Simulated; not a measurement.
# BClFH3O: reaction (ligand exchange), part 2 of 4

Wanted: the energy profile along the reaction (ligand exchange), from relaxed end points and a band of images. Meant to form: B1–H6, H7–Cl2; to break: B1–Cl2, H7–H6. The start is a guess near the saddle point, from which both ends are pulled out.

RKS PBE/6-31G*. The steps go on from the part before.

## 4. A restrained relaxation towards end B

Springs on the bonds that form and break draw the guess towards this end; the thresholds are loose.

Contents of input.yaml:

```yaml
crystal:
  periodic: [false, false, false]
  atoms:
    - { symbol: B, position_ang: [0.0, 0.0, 0.0] }
    - { symbol: Cl, position_ang: [0.0, 0.0, 2.21] }
    - { symbol: O, position_ang: [1.2211, 0.0, -0.705] }
    - { symbol: H, position_ang: [1.5209, -0.9519, -0.8599] }
    - { symbol: F, position_ang: [-1.1431, 0.0, -0.66] }
    - { symbol: H, position_ang: [0.0668, 1.4124, 0.4698] }
    - { symbol: H, position_ang: [0.0595, 1.2578, 1.3665] }
basis:
  gaussian: { orbitals: "6-31G*" }
hamiltonian:
  xc: pbe
relax:
  f_tol: 0.15
  max_steps: 25
  restrain:
    - { distance: [0, 5], at: 1.19, k: 30.0 }
    - { distance: [6, 1], at: 1.37, k: 30.0 }
    - { distance: [0, 1], at: 3.06, k: 30.0 }
    - { distance: [6, 5], at: 1.86, k: 30.0 }
```

On the command line:

```bash
> dft run input.yaml --threads 1 --pin off --max-ram 2048MiB --backend cpu --events-out ev --progress --plain --runs-dir out
```

Output:

```text
Warning: RAYON_NUM_THREADS=1 ignored (pool sized by the plan → 1); use --threads N
The last accepted step is kept in <dir> (removed where the run ends without a failure and the disk answers)
Engine: dft, aarch64-unknown-linux-gnu
Functional definition: PBE
  parameter kappa = 0.804
  parameter beta = 0.06672455060314922
  exchange = pbe_x(kappa = kappa, mu = beta*pi^2/3)
  correlation = pbe_c(beta = beta)
771 factors; their error is unknown
mean field evaluation 1: about -17995.3971 eV, gradient 5.3e1 eV
mean field evaluation 2: about -17962.4143 eV, gradient 1.4e2 eV
mean field evaluation 4: about -17999.9526 eV, gradient 1.1e1 eV
mean field evaluation 8: about -18000.1776 eV, gradient 1.5e-1 eV
mean field evaluation 16: about -18000.1388 eV, gradient 7.9e-5 eV
mean field -18000.13878043 eV, -661.4928992485 hartree, gradient 1.4e-5 eV, S^2 0.000000; 0 other end points of the search recorded, 0 dependent functions left out
the calculation of the forces begins
reference -18000.13880296 eV, -661.4929000765 hartree; 21, 21 occupied and 49, 49 virtual orbitals, 771 factors
relax step   1: F+E_penalty+E_count = -18000.13878043 eV  Δ(F+E_penalty+E_count) = +0.000e0 eV  max|allowed force component| = 3.661e0 eV/Å  E_restraint = 26.04407468 eV  max|allowed force component, restraints' pulls added| = 3.201e1 eV/Å  Δτ_max = 0.0000 Å  (27 SCF iters, accepted)
  distance B 0 - H 5 = 1.4900 Å
  distance H 6 - Cl 1 = 1.5156 Å
  distance B 0 - Cl 1 = 2.2100 Å
  distance H 6 - H 5 = 0.9100 Å
these checks for a lower state are left out or cut short: starts, cluster_reference, orbital_swaps, neighbouring_geometries, increment
771 factors; their error is unknown
mean field -18000.67998967 eV, -661.5127883212 hartree, gradient 1.9e-5 eV, S^2 0.000000; 0 other end points of the search recorded, 0 dependent functions left out
the calculation of the forces begins
reference -18000.68001263 eV, -661.5127891651 hartree; 21, 21 occupied and 49, 49 virtual orbitals, 771 factors
relax step   2: F+E_penalty+E_count = -18000.67998967 eV  Δ(F+E_penalty+E_count) = -5.412e-1 eV  max|allowed force component| = 5.060e0 eV/Å  E_restraint = 10.43788924 eV  max|allowed force component, restraints' pulls added| = 1.940e1 eV/Å  Δτ_max = 0.1950 Å  (32 SCF iters, accepted)
  distance B 0 - H 5 = 1.3684 Å
  distance H 6 - Cl 1 = 1.4851 Å
  distance B 0 - Cl 1 = 2.5092 Å
  distance H 6 - H 5 = 1.2706 Å
these checks for a lower state are left out or cut short: starts, cluster_reference, orbital_swaps, neighbouring_geometries, increment
771 factors; their error is unknown
mean field evaluation 32: about -18001.6164 eV, gradient 5.9e-4 eV
mean field -18001.61643272 eV, -661.5472019685 hartree, gradient 1.6e-5 eV, S^2 0.000000; 0 other end points of the search recorded, 0 dependent functions left out
the calculation of the forces begins
reference -18001.61645615 eV, -661.5472028296 hartree; 21, 21 occupied and 49, 49 virtual orbitals, 771 factors
relax step   3: F+E_penalty+E_count = -18001.61643272 eV  Δ(F+E_penalty+E_count) = -9.364e-1 eV  max|allowed force component| = 3.548e0 eV/Å  E_restraint = 2.09712216 eV  max|allowed force component, restraints' pulls added| = 9.017e0 eV/Å  Δτ_max = 0.1949 Å  (32 SCF iters, accepted)
  distance B 0 - H 5 = 1.2243 Å
  distance H 6 - Cl 1 = 1.3947 Å
  distance B 0 - Cl 1 = 2.7966 Å
  distance H 6 - H 5 = 1.5980 Å
these checks for a lower state are left out or cut short: starts, cluster_reference, orbital_swaps, neighbouring_geometries, increment
771 factors; their error is unknown
mean field -18002.25112280 eV, -661.5705263989 hartree, gradient 1.6e-5 eV, S^2 0.000000; 0 other end points of the search recorded, 0 dependent functions left out
the calculation of the forces begins
reference -18002.25114656 eV, -661.5705272720 hartree; 21, 21 occupied and 49, 49 virtual orbitals, 771 factors
relax step   4: F+E_penalty+E_count = -18002.25112280 eV  Δ(F+E_penalty+E_count) = -6.347e-1 eV  max|allowed force component| = 8.726e-1 eV/Å  E_restraint = 0.05176667 eV  max|allowed force component, restraints' pulls added| = 1.277e0 eV/Å  Δτ_max = 0.1926 Å  (32 SCF iters, accepted)
  distance B 0 - H 5 = 1.1868 Å
  distance H 6 - Cl 1 = 1.3337 Å
  distance B 0 - Cl 1 = 3.0344 Å
  distance H 6 - H 5 = 1.8217 Å
these checks for a lower state are left out or cut short: starts, cluster_reference, orbital_swaps, neighbouring_geometries, increment
771 factors; their error is unknown
mean field -18002.43111012 eV, -661.5771408109 hartree, gradient 1.4e-5 eV, S^2 0.000000; 0 other end points of the search recorded, 0 dependent functions left out
the calculation of the forces begins
reference -18002.43113385 eV, -661.5771416829 hartree; 21, 21 occupied and 49, 49 virtual orbitals, 771 factors
relax step   5: F+E_penalty+E_count = -18002.43111012 eV  Δ(F+E_penalty+E_count) = -1.800e-1 eV  max|allowed force component| = 8.348e-1 eV/Å  E_restraint = 0.00921944 eV  max|allowed force component, restraints' pulls added| = 8.256e-1 eV/Å  Δτ_max = 0.1999 Å  (31 SCF iters, accepted)
  distance B 0 - H 5 = 1.1903 Å
  distance H 6 - Cl 1 = 1.3452 Å
  distance B 0 - Cl 1 = 3.0597 Å
  distance H 6 - H 5 = 1.8603 Å
these checks for a lower state are left out or cut short: starts, cluster_reference, orbital_swaps, neighbouring_geometries, increment
771 factors; their error is unknown
mean field -18002.47127103 eV, -661.5786166972 hartree, gradient 2.2e-5 eV, S^2 0.000000; 0 other end points of the search recorded, 0 dependent functions left out
the calculation of the forces begins
reference -18002.47129487 eV, -661.5786175731 hartree; 21, 21 occupied and 49, 49 virtual orbitals, 771 factors
relax step   6: F+E_penalty+E_count = -18002.47127103 eV  Δ(F+E_penalty+E_count) = -4.016e-2 eV  max|allowed force component| = 8.098e-1 eV/Å  E_restraint = 0.01576207 eV  max|allowed force component, restraints' pulls added| = 8.098e-1 eV/Å  Δτ_max = 0.1162 Å  (27 SCF iters, accepted)
  distance B 0 - H 5 = 1.1994 Å
  distance H 6 - Cl 1 = 1.3398 Å
  distance B 0 - Cl 1 = 3.0635 Å
  distance H 6 - H 5 = 1.8538 Å
these checks for a lower state are left out or cut short: starts, cluster_reference, orbital_swaps, neighbouring_geometries, increment
771 factors; their error is unknown
mean field evaluation 64: about -18002.4873 eV, gradient 1.9e-5 eV
mean field -18002.48730812 eV, -661.5792060491 hartree, gradient 1.9e-5 eV, S^2 0.000000; 0 other end points of the search recorded, 0 dependent functions left out
the calculation of the forces begins
reference -18002.48733180 eV, -661.5792069196 hartree; 21, 21 occupied and 49, 49 virtual orbitals, 771 factors
relax step   7: F+E_penalty+E_count = -18002.48730812 eV  Δ(F+E_penalty+E_count) = -1.604e-2 eV  max|allowed force component| = 7.441e-1 eV/Å  E_restraint = 0.01957673 eV  max|allowed force component, restraints' pulls added| = 5.360e-1 eV/Å  Δτ_max = 0.0681 Å  (27 SCF iters, accepted)
  distance B 0 - H 5 = 1.2060 Å
  distance H 6 - Cl 1 = 1.3407 Å
  distance B 0 - Cl 1 = 3.0719 Å
  distance H 6 - H 5 = 1.8670 Å
these checks for a lower state are left out or cut short: starts, cluster_reference, orbital_swaps, neighbouring_geometries, increment
771 factors; their error is unknown
mean field -18002.49650256 eV, -661.5795439386 hartree, gradient 1.3e-5 eV, S^2 0.000000; 0 other end points of the search recorded, 0 dependent functions left out
the calculation of the forces begins
reference -18002.49652621 eV, -661.5795448079 hartree; 21, 21 occupied and 49, 49 virtual orbitals, 771 factors
relax step   8: F+E_penalty+E_count = -18002.49650256 eV  Δ(F+E_penalty+E_count) = -9.194e-3 eV  max|allowed force component| = 7.457e-1 eV/Å  E_restraint = 0.01716854 eV  max|allowed force component, restraints' pulls added| = 5.473e-2 eV/Å  Δτ_max = 0.0215 Å  (27 SCF iters, accepted)
  distance B 0 - H 5 = 1.1989 Å
  distance H 6 - Cl 1 = 1.3388 Å
  distance B 0 - Cl 1 = 3.0691 Å
  distance H 6 - H 5 = 1.8627 Å
771 factors; their error is unknown
mean field -18002.49650256 eV, -661.5795439386 hartree, gradient 1.3e-5 eV, S^2 0.000000; 1 other end points of the search recorded, 0 dependent functions left out
the calculation of the forces begins
reference -18002.49652621 eV, -661.5795448079 hartree; 21, 21 occupied and 49, 49 virtual orbitals, 771 factors
Total energy: -18002.49652621 eV, -661.5795448079 hartree
Atom 0 at     0.068228     0.424864    -0.401583 Å, force     0.033556    -0.195361    -0.314100 eV/Å
Atom 1 at    -0.049179     0.023234     2.638876 Å, force     0.144620     0.686270    -0.333100 eV/Å
Atom 2 at     1.317466    -0.070123    -0.593525 Å, force    -0.030017     0.038789     0.006742 eV/Å
Atom 3 at     1.298252    -0.989231    -0.929807 Å, force    -0.029523    -0.022396    -0.007897 eV/Å
Atom 4 at    -1.038016    -0.263957    -0.719736 Å, force     0.054733     0.006619    -0.000341 eV/Å
Atom 5 at    -0.031800     1.542615     0.020406 Å, force    -0.022517     0.231754    -0.016298 eV/Å
Atom 6 at     0.160250     1.050898     1.806770 Å, force    -0.150852    -0.745675     0.664993 eV/Å
Dipole moment:     0.127500    -0.049408    -0.311096 e Å
```

It took 15 s on 1 thread of Arm Neoverse V2, shared host; peak memory 0.15 GiB.

Relaxation path:

| step | energy from step 1 (eV) | largest force component (eV/Å) |
| --- | --- | --- |
| 1 | 0.0000 | 3.6610 |
| 2 | -0.5412 | 5.0599 |
| 3 | -1.4777 | 3.5480 |
| 4 | -2.1123 | 0.8726 |
| 5 | -2.2923 | 0.8348 |
| 6 | -2.3325 | 0.8098 |
| 7 | -2.3485 | 0.7441 |
| 8 | -2.3577 | 0.7457 |

Step 1 is the start. Energies and forces in the table leave out the springs, which the log lists apart; the run stops on the force with the springs' pull added.

After: Bond lengths: B1–O3 1.357 Å, O3–H4 0.979 Å, B1–F5 1.341 Å, B1–H6 1.199 Å, Cl2–H7 1.339 Å. Angles: B1–O3–H4 111.9°, O3–B1–F5 122.6°, O3–B1–H6 117.8°, F5–B1–H6 119.6°.

Pairs that crossed the distance rule for bonds on the way: came closer B1–H6; moved apart B1–Cl2, H6–H7.

## 5. End point B

It starts where the restrained run ended.

Contents of input.yaml:

```yaml
crystal:
  periodic: [false, false, false]
  atoms:
    - { symbol: B, position_ang: [0.068228, 0.424864, -0.401583] }
    - { symbol: Cl, position_ang: [-0.049179, 0.023234, 2.638876] }
    - { symbol: O, position_ang: [1.317466, -0.070123, -0.593525] }
    - { symbol: H, position_ang: [1.298252, -0.989231, -0.929807] }
    - { symbol: F, position_ang: [-1.038016, -0.263957, -0.719736] }
    - { symbol: H, position_ang: [-0.0318, 1.542615, 0.020406] }
    - { symbol: H, position_ang: [0.16025, 1.050898, 1.80677] }
basis:
  gaussian: { orbitals: "6-31G*" }
hamiltonian:
  xc: pbe
relax:
  f_tol: 0.03
  max_steps: 50
output:
  orbitals: {}
```

On the command line:

```bash
> dft run input.yaml --threads 1 --pin off --max-ram 2048MiB --backend cpu --events-out ev --progress --plain --runs-dir out
```

Output (excerpt; [...] marks lines left out):

```text
Warning: RAYON_NUM_THREADS=1 ignored (pool sized by the plan → 1); use --threads N
[...]
[... 1 set-up line as earlier in the session ...]
[...]
771 factors; their error is unknown
[...]
mean field -18002.49649731 eV, -661.5795437456 hartree, gradient 5.3e-5 eV, S^2 0.000000; 0 other end points of the search recorded, 0 dependent functions left out
[...]
reference -18002.49652095 eV, -661.5795446145 hartree; 21, 21 occupied and 49, 49 virtual orbitals, 771 factors
[...]
relax step  15: F+E_penalty+E_count = -18002.73266292 eV  Δ(F+E_penalty+E_count) = -3.021e-2 eV  max|allowed force component| = 4.028e-1 eV/Å  Δτ_max = 0.1951 Å  (32 SCF iters, accepted)
[...]
771 factors; their error is unknown
mean field -18002.74256430 eV, -661.5885865408 hartree, gradient 1.4e-5 eV, S^2 0.000000; 0 other end points of the search recorded, 0 dependent functions left out
[...]
reference -18002.74258976 eV, -661.5885874767 hartree; 21, 21 occupied and 49, 49 virtual orbitals, 771 factors
```

## 6. More of the same log: end point B relaxed

Output, continued:

```text
relax step  16: F+E_penalty+E_count = -18002.74256430 eV  Δ(F+E_penalty+E_count) = -9.901e-3 eV  max|allowed force component| = 5.013e-1 eV/Å  Δτ_max = 0.1460 Å  (26 SCF iters, accepted)
these checks for a lower state are left out or cut short: starts, cluster_reference, orbital_swaps, neighbouring_geometries, increment
771 factors; their error is unknown
mean field evaluation 128: about -18002.7474 eV, gradient 2.1e-1 eV
mean field -18002.74754887 eV, -661.5887697205 hartree, gradient 8.8e-6 eV, S^2 0.000000; 0 other end points of the search recorded, 0 dependent functions left out
the calculation of the forces begins
reference -18002.74757439 eV, -661.5887706583 hartree; 21, 21 occupied and 49, 49 virtual orbitals, 771 factors
relax step  17: F+E_penalty+E_count = -18002.74754887 eV  Δ(F+E_penalty+E_count) = -4.985e-3 eV  max|allowed force component| = 4.970e-1 eV/Å  Δτ_max = 0.1246 Å  (28 SCF iters, accepted)
these checks for a lower state are left out or cut short: starts, cluster_reference, orbital_swaps, neighbouring_geometries, increment
771 factors; their error is unknown
mean field -18002.74980787 eV, -661.5888527372 hartree, gradient 1.6e-5 eV, S^2 0.000000; 0 other end points of the search recorded, 0 dependent functions left out
the calculation of the forces begins
reference -18002.74983343 eV, -661.5888536764 hartree; 21, 21 occupied and 49, 49 virtual orbitals, 771 factors
relax step  18: F+E_penalty+E_count = -18002.74980787 eV  Δ(F+E_penalty+E_count) = -2.259e-3 eV  max|allowed force component| = 4.703e-1 eV/Å  Δτ_max = 0.2000 Å  (33 SCF iters, accepted)
these checks for a lower state are left out or cut short: starts, cluster_reference, orbital_swaps, neighbouring_geometries, increment
771 factors; their error is unknown
mean field -18002.72661000 eV, -661.5880002311 hartree, gradient 1.5e-5 eV, S^2 0.000000; 0 other end points of the search recorded, 0 dependent functions left out
the calculation of the forces begins
reference -18002.72663567 eV, -661.5880011744 hartree; 21, 21 occupied and 49, 49 virtual orbitals, 771 factors
relax step  19: F+E_penalty+E_count = -18002.72661000 eV  Δ(F+E_penalty+E_count) = +2.320e-2 eV  max|allowed force component| = 1.188e0 eV/Å  Δτ_max = 0.1164 Å  (27 SCF iters, rejected (line search))
these checks for a lower state are left out or cut short: starts, cluster_reference, orbital_swaps, neighbouring_geometries, increment
771 factors; their error is unknown
mean field -18002.77024655 eV, -661.5896038447 hartree, gradient 1.9e-5 eV, S^2 0.000000; 0 other end points of the search recorded, 0 dependent functions left out
the calculation of the forces begins
reference -18002.77027221 eV, -661.5896047878 hartree; 21, 21 occupied and 49, 49 virtual orbitals, 771 factors
relax step  20: F+E_penalty+E_count = -18002.77024655 eV  Δ(F+E_penalty+E_count) = -2.044e-2 eV  max|allowed force component| = 1.261e-1 eV/Å  Δτ_max = 0.0562 Å  (26 SCF iters, accepted)
these checks for a lower state are left out or cut short: starts, cluster_reference, orbital_swaps, neighbouring_geometries, increment
771 factors; their error is unknown
mean field evaluation 160: about -18002.7731 eV, gradient 1.8e-5 eV
mean field -18002.77305028 eV, -661.5897068799 hartree, gradient 1.8e-5 eV, S^2 0.000000; 0 other end points of the search recorded, 0 dependent functions left out
the calculation of the forces begins
reference -18002.77307607 eV, -661.5897078276 hartree; 21, 21 occupied and 49, 49 virtual orbitals, 771 factors
relax step  21: F+E_penalty+E_count = -18002.77305028 eV  Δ(F+E_penalty+E_count) = -2.804e-3 eV  max|allowed force component| = 7.630e-2 eV/Å  Δτ_max = 0.0574 Å  (27 SCF iters, accepted)
these checks for a lower state are left out or cut short: starts, cluster_reference, orbital_swaps, neighbouring_geometries, increment
771 factors; their error is unknown
mean field -18002.77474510 eV, -661.5897691636 hartree, gradient 2.1e-5 eV, S^2 0.000000; 0 other end points of the search recorded, 0 dependent functions left out
the calculation of the forces begins
reference -18002.77477090 eV, -661.5897701114 hartree; 21, 21 occupied and 49, 49 virtual orbitals, 771 factors
relax step  22: F+E_penalty+E_count = -18002.77474510 eV  Δ(F+E_penalty+E_count) = -1.695e-3 eV  max|allowed force component| = 1.478e-1 eV/Å  Δτ_max = 0.0807 Å  (27 SCF iters, accepted)
these checks for a lower state are left out or cut short: starts, cluster_reference, orbital_swaps, neighbouring_geometries, increment
771 factors; their error is unknown
mean field -18002.77492625 eV, -661.5897758206 hartree, gradient 2.3e-5 eV, S^2 0.000000; 0 other end points of the search recorded, 0 dependent functions left out
the calculation of the forces begins
reference -18002.77495220 eV, -661.5897767742 hartree; 21, 21 occupied and 49, 49 virtual orbitals, 771 factors
relax step  23: F+E_penalty+E_count = -18002.77492625 eV  Δ(F+E_penalty+E_count) = -1.811e-4 eV  max|allowed force component| = 2.510e-1 eV/Å  Δτ_max = 0.0856 Å  (26 SCF iters, accepted)
these checks for a lower state are left out or cut short: starts, cluster_reference, orbital_swaps, neighbouring_geometries, increment
771 factors; their error is unknown
mean field -18002.77567316 eV, -661.5898032691 hartree, gradient 1.6e-5 eV, S^2 0.000000; 0 other end points of the search recorded, 0 dependent functions left out
the calculation of the forces begins
reference -18002.77569914 eV, -661.5898042238 hartree; 21, 21 occupied and 49, 49 virtual orbitals, 771 factors
relax step  24: F+E_penalty+E_count = -18002.77567316 eV  Δ(F+E_penalty+E_count) = -7.469e-4 eV  max|allowed force component| = 1.442e-1 eV/Å  Δτ_max = 0.0229 Å  (28 SCF iters, accepted)
these checks for a lower state are left out or cut short: starts, cluster_reference, orbital_swaps, neighbouring_geometries, increment
771 factors; their error is unknown
mean field -18002.77689299 eV, -661.5898480970 hartree, gradient 1.6e-5 eV, S^2 0.000000; 0 other end points of the search recorded, 0 dependent functions left out
the calculation of the forces begins
reference -18002.77691909 eV, -661.5898490559 hartree; 21, 21 occupied and 49, 49 virtual orbitals, 771 factors
relax step  25: F+E_penalty+E_count = -18002.77689299 eV  Δ(F+E_penalty+E_count) = -1.220e-3 eV  max|allowed force component| = 3.108e-2 eV/Å  Δτ_max = 0.0282 Å  (26 SCF iters, accepted)
these checks for a lower state are left out or cut short: starts, cluster_reference, orbital_swaps, neighbouring_geometries, increment
771 factors; their error is unknown
mean field evaluation 192: about -18002.7770 eV, gradient 1.6e-1 eV
mean field -18002.77702935 eV, -661.5898531080 hartree, gradient 1.6e-5 eV, S^2 0.000000; 0 other end points of the search recorded, 0 dependent functions left out
the calculation of the forces begins
reference -18002.77705546 eV, -661.5898540677 hartree; 21, 21 occupied and 49, 49 virtual orbitals, 771 factors
relax step  26: F+E_penalty+E_count = -18002.77702935 eV  Δ(F+E_penalty+E_count) = -1.364e-4 eV  max|allowed force component| = 1.299e-2 eV/Å  Δτ_max = 0.0195 Å  (28 SCF iters, accepted)
771 factors; their error is unknown
mean field -18002.77702935 eV, -661.5898531080 hartree, gradient 1.6e-5 eV, S^2 0.000000; 1 other end points of the search recorded, 0 dependent functions left out
the calculation of the forces begins
reference -18002.77705546 eV, -661.5898540677 hartree; 21, 21 occupied and 49, 49 virtual orbitals, 771 factors
Total energy: -18002.77705546 eV, -661.5898540677 hartree
Atom 0 at    -0.207695     0.533248    -0.826510 Å, force     0.009673    -0.012987     0.002584 eV/Å
Atom 1 at     0.815496     0.385753     3.292608 Å, force     0.001157     0.000541     0.001471 eV/Å
Atom 2 at     0.519853    -0.093475     0.150957 Å, force    -0.005202     0.003973     0.001346 eV/Å
Atom 3 at     0.968338    -0.902510    -0.174656 Å, force    -0.007072     0.009019    -0.002974 eV/Å
Atom 4 at    -0.234847     0.019694    -2.061602 Å, force    -0.002032     0.005324    -0.001920 eV/Å
Atom 5 at    -0.807251     1.534079    -0.553994 Å, force     0.003779    -0.006365     0.000567 eV/Å
Atom 6 at     0.671307     0.241510     1.994599 Å, force    -0.000303     0.000495    -0.001075 eV/Å
Dipole moment:     0.059240    -0.267467    -0.592262 e Å
```

It took 43 s on 1 thread of Arm Neoverse V2, shared host; peak memory 0.15 GiB.

Step by step:

| step | energy from step 1 (eV) | largest force component (eV/Å) |
| --- | --- | --- |
| 1 | 0.0000 | 0.7456 |
| 2 | -0.0609 | 0.5129 |
| 3x | 0.1610 | 1.8073 |
| 4 | -0.0803 | 0.3028 |
| 5 | -0.0884 | 0.1095 |
| 6 | -0.0930 | 0.0395 |
| 7 | -0.0971 | 0.0979 |
| 8x | -0.0940 | 0.4993 |
| 9 | -0.1012 | 0.0641 |
| 10 | -0.1052 | 0.2567 |
| 11 | -0.1106 | 0.4867 |
| 12 | -0.1127 | 0.7815 |
| 13 | -0.1793 | 0.3105 |
| 14 | -0.2060 | 0.2973 |
| 15 | -0.2362 | 0.4028 |
| 16 | -0.2461 | 0.5013 |
| 17 | -0.2511 | 0.4970 |
| 18 | -0.2533 | 0.4703 |
| 19x | -0.2301 | 1.1877 |
| 20 | -0.2738 | 0.1261 |
| 21 | -0.2766 | 0.0763 |
| 22 | -0.2782 | 0.1478 |
| 23 | -0.2784 | 0.2510 |
| 24 | -0.2792 | 0.1442 |
| 25 | -0.2804 | 0.0311 |
| 26 | -0.2805 | 0.0130 |

Step 1 is the start. 3 steps were tried and not accepted (marked x).

After: Bond lengths: B1–O3 1.370 Å, O3–H4 0.981 Å, B1–F5 1.338 Å, B1–H6 1.198 Å, Cl2–H7 1.314 Å. Angles: B1–O3–H4 112.5°, O3–B1–F5 119.6°, O3–B1–H6 119.0°, F5–B1–H6 121.4°.

(Part 2 of 4 ends here.)
